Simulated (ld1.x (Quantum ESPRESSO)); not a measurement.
# Pseudopotential generation for dysprosium: TM, LDA (PW92)

Aim: build the potential from the settings below, then test how well it stands in for the atom: other configurations, scattering, ghost states and the plane-wave cutoff that it needs.

The numbers are computed with ld1.x (Quantum ESPRESSO) 7.5 (LDA (PW92), scalar-relativistic, spin-unpolarised reference atom).

15 further runs of the same task are left out: 11 that didn't finish, 4 set aside as unsound or not needed.

## (1) Starting point

Typed settings, in words:

```
element                        : dysprosium (Dy, Z = 66)
type                           : norm-conserving Troullier–Martins (Kleinman–Bylander form)
frozen core                    : [Kr] 4d10
valence charge                 : 20
reference configuration        : 4f10 5s2 5p6 5d0 6s2 6p0
partial waves                  : 5s (bound): rc 2.05 bohr; 5p (bound): rc 2.05 bohr; 5d (bound, empty): rc 3.60 bohr; 4f (bound): rc 1.45 bohr
occupied shells without a wave : 6s
local potential                : all-electron potential smoothed inside 3.15 bohr (lloc = -2)
core correction                : not asked for
```

The outer shells as boxes (Hund's rule for the drawing; the calculation is spin-unpolarised):

```
[Kr] core
4d [↑↓][↑↓][↑↓][↑↓][↑↓]
4f [↑↓][↑↓][↑↓][↑ ][↑ ][↑ ][↑ ]
5s [↑↓]
5p [↑↓][↑↓][↑↓]
5d [  ][  ][  ][  ][  ]
6s [↑↓]
6p [  ][  ][  ]
```

An earlier all-electron run gives the scale for the radii.

All-electron outer shells of the reference configuration (LDA (PW92), scalar-relativistic, ld1.x):

```
shell  level (eV)  outermost node (bohr)  outermost maximum (bohr)
   4p     -290.99                   0.28                      0.51
   4d     -152.87                   0.26                      0.53
   5s      -49.07                   0.63                      1.16
   5p      -25.48                   0.67                      1.33
   6s       -3.90                   1.57                      3.40
   4f       -3.32                      –                      0.54
   5d       -1.33                   0.76                      2.14
   6p       -1.21                   1.92                      4.76
```

## (2) Generating the potential

Contents of Dy.in:

```
 &input
   title='Dy', zed=66., rel=1, dft='PW', iswitch=3,
   config='[Xe] 4f10 5d0 6s2 6p0',
   nld=4, rlderiv=3.90, eminld=-6.0, emaxld=5.0, deld=0.02
 /
 &inputp
   pseudotype=2, tm=.true., lloc=-2, rcloc=3.15,
   nlcc=.false.,
   file_pseudopw='Dy.UPF', file_wfcaegen='ae.wfc', file_wfcncgen='nc.wfc', file_beta='beta', file_chi='chi'
 /
4
5S  1  0   2.00   0.00  2.05  2.05  0.0
5P  2  1   6.00   0.00  2.05  2.05  0.0
5D  3  2   0.00   0.00  3.60  3.60  0.0
4F  4  3  10.00   0.00  1.45  1.45  0.0
 &test
   configts(1)='4f10 5s2 5p6 5d0 6s2 6p0'
 /
```

On the command line:

```bash
$ ld1.x < Dy.in > Dy.out
```

The output, Dy.out (without the banner and most projector matrices):

```text
     Program LD1 v.7.5
     --------------------------- All-electron run ----------------------------

     Dy
     scalar relativistic calculation

     atomic number is 66.00
     dft =PW   lsd =0 sic =0 latt =0  beta=0.20 tr2=1.0E-14
     Exchange-correlation= PW
                           (   1   4   0   0   0   0   0)
     mesh =1265 r(mesh) = 100.51885 a.u. xmin = -7.00 dx = 0.01250
     1 Ry =  13.60569312 eV, c = 137.03599908

     n l     nl                  e(Ry)          e(Ha)          e(eV)
     1 0     1S 1( 2.00)     -3940.5108     -1970.2554    -53613.3811
     2 0     2S 1( 2.00)      -656.2677      -328.1338     -8928.9766
     2 1     2P 1( 6.00)      -582.5307      -291.2654     -7925.7346
     3 0     3S 1( 2.00)      -146.0383       -73.0192     -1986.9525
     3 1     3P 1( 6.00)      -123.4043       -61.7022     -1679.0012
     4 0     4S 1( 2.00)       -28.8429       -14.4215      -392.4281
     4 1     4P 1( 6.00)       -21.3877       -10.6939      -290.9949
     3 2     3D 1(10.00)       -94.2435       -47.1218     -1282.2484
     5 0     5S 1( 2.00)        -3.6064        -1.8032       -49.0679
     5 1     5P 1( 6.00)        -1.8726        -0.9363       -25.4775
     4 2     4D 1(10.00)       -11.2357        -5.6179      -152.8701
     4 3     4F 1(10.00)        -0.2441        -0.1221        -3.3217
     5 2     5D 1( 0.00)        -0.0981        -0.0490        -1.3345
     6 0     6S 1( 2.00)        -0.2863        -0.1432        -3.8958
     6 1     6P 1( 0.00)        -0.0888        -0.0444        -1.2077

     final scf error:  6.4E-15 reached in  30 iterations

     Etot =  -24298.709171 Ry,  -12149.354586 Ha, -330600.780272 eV

     Ekin =   26211.178094 Ry,   13105.589047 Ha,  356621.245542 eV
     Encl =  -59481.747355 Ry,  -29740.873677 Ha, -809290.400931 eV
     Eh   =    9482.026517 Ry,    4741.013259 Ha,  129009.542978 eV
     Exc  =    -510.166428 Ry,    -255.083214 Ha,   -6941.167861 eV

     normalization and overlap integrals

     s(1S/1S) =  1.000000  <r> =   0.0211  <r2> =    0.0006  r(max) =   0.0134
     s(2S/2S) =  1.000000  <r> =   0.0898  <r2> =    0.0095  r(max) =   0.0760
     s(2P/2P) =  1.000000  <r> =   0.0795  <r2> =    0.0077  r(max) =   0.0614
     s(3S/3S) =  1.000000  <r> =   0.2348  <r2> =    0.0630  r(max) =   0.2145
     s(3P/3P) =  1.000000  <r> =   0.2336  <r2> =    0.0632  r(max) =   0.2118
     s(4S/4S) =  1.000000  <r> =   0.5302  <r2> =    0.3174  r(max) =   0.4955
     s(4P/4P) =  1.000000  <r> =   0.5619  <r2> =    0.3594  r(max) =   0.5145
     s(3D/3D) =  1.000000  <r> =   0.2122  <r2> =    0.0529  r(max) =   0.1734
     s(5S/5S) =  1.000000  <r> =   1.3004  <r2> =    1.9069  r(max) =   1.1593
     s(5P/5P) =  1.000000  <r> =   1.5485  <r2> =    2.7386  r(max) =   1.3302
     s(4D/4D) =  1.000000  <r> =   0.6101  <r2> =    0.4323  r(max) =   0.5341
     s(4F/4F) =  1.000001  <r> =   0.8812  <r2> =    1.0914  r(max) =   0.5408
     s(5D/5D) =  1.000000  <r> =   3.4152  <r2> =   15.0001  r(max) =   2.1390
     s(6S/6S) =  1.000000  <r> =   4.0568  <r2> =   18.7713  r(max) =   3.3968
     s(6P/6P) =  1.000000  <r> =   5.8278  <r2> =   39.2004  r(max) =   4.7605

     ------------------------ End of All-electron run ------------------------

     --------------------- Generating NC pseudopotential ---------------------

      Generating local potential from pseudized AE potential:
      Matching radius rcloc =   3.1500
      Enforcing V''(0)=0 (lloc=-2)

      Local pseudo, rcloc= 3.112 Estimated cut-off energy=     3.35 Ry

      Wfc   5S  rcut= 2.035  Using Troullier-Martins method

      Wfc   5P  rcut= 2.035  Using Troullier-Martins method

      Wfc   5D  rcut= 3.616  Using Troullier-Martins method

      Wfc   4F  rcut= 1.434  Using Troullier-Martins method

     ------------------- End of pseudopotential generation -------------------

     [... the all-electron block is printed once more ...]


     Computing logarithmic derivative in   3.92205

       Warning: n=1, l=0 expected 0 nodes, found 1
       Setting wfc to zero for this iteration
       (This warning will only be printed once per wavefunction)

       Warning: n=2, l=1 expected 0 nodes, found 1
       Setting wfc to zero for this iteration
       (This warning will only be printed once per wavefunction)

       Warning: n=4, l=3 expected 0 nodes, found 1
       Setting wfc to zero for this iteration
       (This warning will only be printed once per wavefunction)

     Computing logarithmic derivative in   3.92205
     Computing the partial wave expansion
     R is outside the sphere for l=    0 j= 0.00
     R is outside the sphere for l=    1 j= 0.00
     R is outside the sphere for l=    2 j= 0.00
     R is outside the sphere for l=    3 j= 0.00

     ---------------------- Testing the pseudopotential ----------------------

     Dy
     scalar relativistic calculation

     atomic number is 66.00   valence charge is 20.00
     dft =PW   lsd =0 sic =0 latt =0  beta=0.20 tr2=1.0E-14
     mesh =1265 r(mesh) = 100.51885 xmin = -7.00 dx = 0.01250

     n l     nl             e AE (Ry)        e PS (Ry)    De AE-PS (Ry)
     4 3     4F   1(10.00)       -0.24414       -0.24414       -0.00000
     1 0     5S   1( 2.00)       -3.60642       -3.60642       -0.00000
     2 1     5P   1( 6.00)       -1.87256       -1.87257        0.00000
     3 2     5D   1( 0.00)       -0.09808       -0.09808       -0.00000
     2 0     6S   1( 2.00)       -0.28634       -0.24767       -0.03867  !
     3 1     6P   1( 0.00)       -0.08876       -0.08079       -0.00797  !

     eps = 1.3E-15  iter = 25

     Etot =  -24298.709171 Ry,  -12149.354586 Ha, -330600.780272 eV
     Etotps =  -285.599290 Ry,    -142.799645 Ha,   -3885.776298 eV

     Ekin =     293.478798 Ry,     146.739399 Ha,    3992.982461 eV
     Encl =    -541.626117 Ry,    -270.813058 Ha,   -7369.198735 eV
     Ehrt =     273.201524 Ry,     136.600762 Ha,    3717.096098 eV
     Ecxc =     -28.599895 Ry,     -14.299948 Ha,    -389.121401 eV
     Epseu=    -282.053600 Ry,    -141.026800 Ha,   -3837.534720 eV

     ---------------------- End of pseudopotential test ----------------------
```

It took 3.3 s on 1 thread, shared host. This counts the later configuration tests of the new file too.

Partial waves on a coarse radial grid (AE all-electron, PS pseudo):

```
r (bohr)   4f AE   4f PS
   0.180  0.3488  0.0449
   0.360  0.9251  0.4576
   0.540  1.0827  1.0746
   0.720  1.0022  1.2260
   0.900  0.8572  0.9889
   1.080  0.7130  0.7428
   1.260  0.5884  0.5897
   1.440  0.4856  0.4856
   1.620  0.4024  0.4024
   1.800  0.3354  0.3354
   1.980  0.2813  0.2813
   2.160  0.2374  0.2374
   2.340  0.2016  0.2016
   2.520  0.1722  0.1722
   2.700  0.1479  0.1479
   2.880  0.1277  0.1277
   3.060  0.1109  0.1109
   3.240  0.0966  0.0966
   3.420  0.0846  0.0846
   3.600  0.0743  0.0743
   3.780  0.0655  0.0655
   3.960  0.0578  0.0578
   4.140  0.0512  0.0512
   4.320  0.0455  0.0455
   4.500  0.0405  0.0405
   4.680  0.0361  0.0361
```

[end of part 1 of 2]
